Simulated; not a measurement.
**NaLiTi: a trial structure relaxed**

Where does NaLiTi go from the start given, KZnP type (P6_3/mmc, No. 194)?

Computed with an electronic-structure code (DFT PBE, scalar-relativistic, plane waves, PAW, unless a step's input says otherwise).

### Step 1. Starting point

The structure is hexagonal, space group P6_3/mmc (No. 194). Conventional cell: a = 3.591 Å, b = 3.591 Å, c = 8.903 Å, α = 90.00°, β = 90.00°, γ = 120.00°. Around Na (site symmetry -3m) lie 6 Li at 3.04 Å and 6 Ti at 3.04 Å. Around Li (site symmetry -6m2) lie 3 Ti at 2.07 Å. Ti (site symmetry -6m2) is surrounded by 3 Li at 2.07 Å.

Structure file:

```xyz
6
Lattice="3.5912 0.0000 0.0000 -1.7956 3.1101 0.0000 0.0000 0.0000 8.9035" Properties=species:S:1:pos:R:3 pbc="T T T"
Na    0.0000    0.0000    0.0000
Na    0.0000    0.0000    4.4517
Li    0.0000    2.0734    6.6776
Li    1.7956    1.0367    2.2259
Ti    0.0000    2.0734    2.2259
Ti    1.7956    1.0367    6.6776
```

This is candidate A: KZnP type (P6_3/mmc, No. 194).

### Step 2. Quick check of gap, pressure and forces (candidate A)

Contents of input.yaml:

```yaml
crystal:
  lattice:
    - [3.5912491448, 0.0, 0.0]
    - [-1.7956245724, 3.1101129907, 0.0]
    - [0.0, 0.0, 8.9034917774]
  atoms:
    - { symbol: Na, position: [0.0, 0.0, 0.0] }
    - { symbol: Na, position: [0.0, 0.0, 0.5] }
    - { symbol: Li, position: [0.3333333333, 0.6666666667, 0.75] }
    - { symbol: Li, position: [0.6666666667, 0.3333333333, 0.25] }
    - { symbol: Ti, position: [0.3333333333, 0.6666666667, 0.25] }
    - { symbol: Ti, position: [0.6666666667, 0.3333333333, 0.75] }
basis:
  ecutwfc: 420
kpoints:
  mp_grid: { grid: [6, 6, 2] }
hamiltonian:
  xc: pbe
scf:
  occupations: { method: gaussian, width: 0.1 }
  lower_state_search: "off"
output:
  forces: true
  stress: true
  eigenvalues: true
```

Started as:

```console
> dft run input.yaml --threads 1 --pin off --max-ram 2560MiB --backend cpu --events-out ev --progress --plain --runs-dir out
```

Output (excerpt; [...] marks lines left out):

```text
Warning: RAYON_NUM_THREADS=1 ignored (pool sized by the plan → 1); use --threads N
[...]
Pseudopotentials: kind: paw
Pseudopotential: Na, paw, valence charge 9, recommended cutoff 420 eV (normal), Na.paw
Pseudopotential: Li, paw, valence charge 3, recommended cutoff 420 eV (normal), Li.paw
Pseudopotential: Ti, paw, valence charge 12, recommended cutoff 420 eV (normal), Ti.paw
Functional definition: PBE
[...]
Crystal: 6 atoms, lattice volume = 99.445 Å³
Basis set: ecut = 420 eV, 1937 PW (Γ), exchange–correlation on 50×50×120 points (8 copies of the dense FFT grid, shifted against one another)
Bands: 30, of which v1, the nominal top of the filled ones, is band 24 counted from 1 (23 counted from 0)
Symmetry: 24 space group operations
[...]
SCF converged after 8 iterations
Free energy (F): -8371.771460 eV
[...]
E sigma→0 (E₀):  -8371.762703 eV
Entropy (-TS):   -0.017515 eV (-2.919 meV/atom)
Fermi energy:    7.174194 eV
[...]
--- Forces (eV/Å), atoms counted from 1 ---
  atom   1  Na     0.00000000     0.00000000    -0.00000000
  atom   2  Na    -0.00000000     0.00000000     0.00000000
  atom   3  Li    -0.00000000     0.00000000     0.00000000
  atom   4  Li    -0.00000000    -0.00000000     0.00000000
  atom   5  Ti    -0.00000000    -0.00000000     0.00000000
  atom   6  Ti    -0.00000000     0.00000000     0.00000000
[...]
--- Stress (GPa, compression-positive) ---
       18.109222       0.000000       0.000000
        0.000000      18.109222       0.000000
        0.000000       0.000000      10.058758
  P = ⅓ Tr σ = 15.4257 GPa (154.257 kbar)
--- Band table (eV; the first three rows and the last of 14) ---
[...]
```

Run time: 2.7 s. Hardware: 1 thread of Arm Neoverse V1, shared host; peak memory 0.35 GiB.

The probe gives pressure 15.4 GPa, largest force 0.00 eV/Å, gap on this mesh none (metal). Stress or forces are large, so a loose relaxation on a coarse mesh comes first.

(Continued in part 2 of 4.)
